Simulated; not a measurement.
This script for an atomisation energy of AlB2H5O, SMILES B[O][AlH][BH2] with the program, Python API holds a mistake.

The script reads `alb2h5o.xyz`:
```text
9

B    -0.31590    1.58300   -1.06770
O     0.81790    1.30330   -0.29040
Al    0.75530   -0.51920   -0.11520
B    -0.12060   -1.36310    1.49800
H    -0.28920    1.68930   -2.27490
H    -1.38260    1.90650   -0.54060
H     1.53650   -1.44610   -1.17840
H    -0.18270   -2.53140    1.61450
H    -0.73040   -0.66870    2.33750
```

`tae_alb2h5o.py`
```python
'''Energy to split AlB2H5O into its atoms.'''

from collections import Counter

import dft as az


def energy(molecule, charge=0, unpaired=0):
    calc = molecule.basis(gaussian='aug-cc-pVDZ').functional('cam_b3lyp')
    if charge:
        calc = calc.charge(charge)
    if unpaired:
        calc = calc.spin('collinear', total=unpaired)
    return calc.run(threads=1).report['free_energy_ev']

mol = az.Crystal.molecule_from_extxyz('alb2h5o.xyz')

# unpaired electrons of the ground-state atoms
unpaired = {'B': 1, 'O': 2, 'Al': 1, 'H': 1}
counts = Counter(site.symbol for site in mol.cartesian_sites)
atom_energy = {s: energy(az.Crystal.molecule().atom(s, (0, 0, 0)), 0, unpaired[s]) for s in counts}
whole = energy(mol, 0, 0)
for s, e in atom_energy.items():
    print(f'{s:2s} x{counts[s]}  {e:14.5f} eV')
print(f'AlB2H5O: {whole:.5f} eV')
split = sum(counts[s] * e for s, e in atom_energy.items()) - whole
print(f'atomisation energy (no zero-point term): {23.060548 * split:.1f} kcal/mol, {split / sum(counts.values()):.3f} eV an atom')
```

```console
$ python tae_alb2h5o.py
Traceback (most recent call last):
  File "tae_alb2h5o.py", line 21, in <module>
    atom_energy = {s: energy(az.Crystal.molecule().atom(s, (0, 0, 0)), 0, unpaired[s]) for s in counts}
                      ~~~~~~^^^^^^^^^^^^^^^^^^^^^^^^^^^^^^^^^^^^^^^^^^^^^^^^^^^^^^^^^^
  File "tae_alb2h5o.py", line 9, in energy
    calc = molecule.basis(gaussian='aug-cc-pVDZ').functional('cam_b3lyp')
           ^^^^^^^^^^^^^^
AttributeError: 'Crystal' object has no attribute 'basis'
$ echo $?
1
```

What is wrong, and how is it mended?

The fault: settings are called on the crystal, without .calculation(). The change:

```diff
--- before
+++ after
@@ -8,3 +8,3 @@
 def energy(molecule, charge=0, unpaired=0):
-    calc = molecule.basis(gaussian='aug-cc-pVDZ').functional('cam_b3lyp')
+    calc = molecule.calculation().basis(gaussian='aug-cc-pVDZ').functional('cam_b3lyp')
     if charge:
```

After the fix:

```console
$ python tae_alb2h5o.py
B  x2      -670.44106 eV
O  x1     -2042.32378 eV
Al x1     -6595.04882 eV
H  x5       -13.55985 eV
AlB2H5O: -10076.13557 eV
atomisation energy (no zero-point term): 693.7 kcal/mol, 3.342 eV an atom
```

Total energies depend on the basis set; only differences at equal settings carry meaning. The geometry is a force-field or estimated start, not a minimum of this method, and the basis set is short of its limit. All parts are taken at fixed geometry, without zero-point energy. For Al to Cl the sets with a tight d function, cc-pV(X+d)Z, are usual. The whole script took 6.4 s on 1 thread of Arm Neoverse V2, with other jobs on the host, peak memory 0.36 GiB.
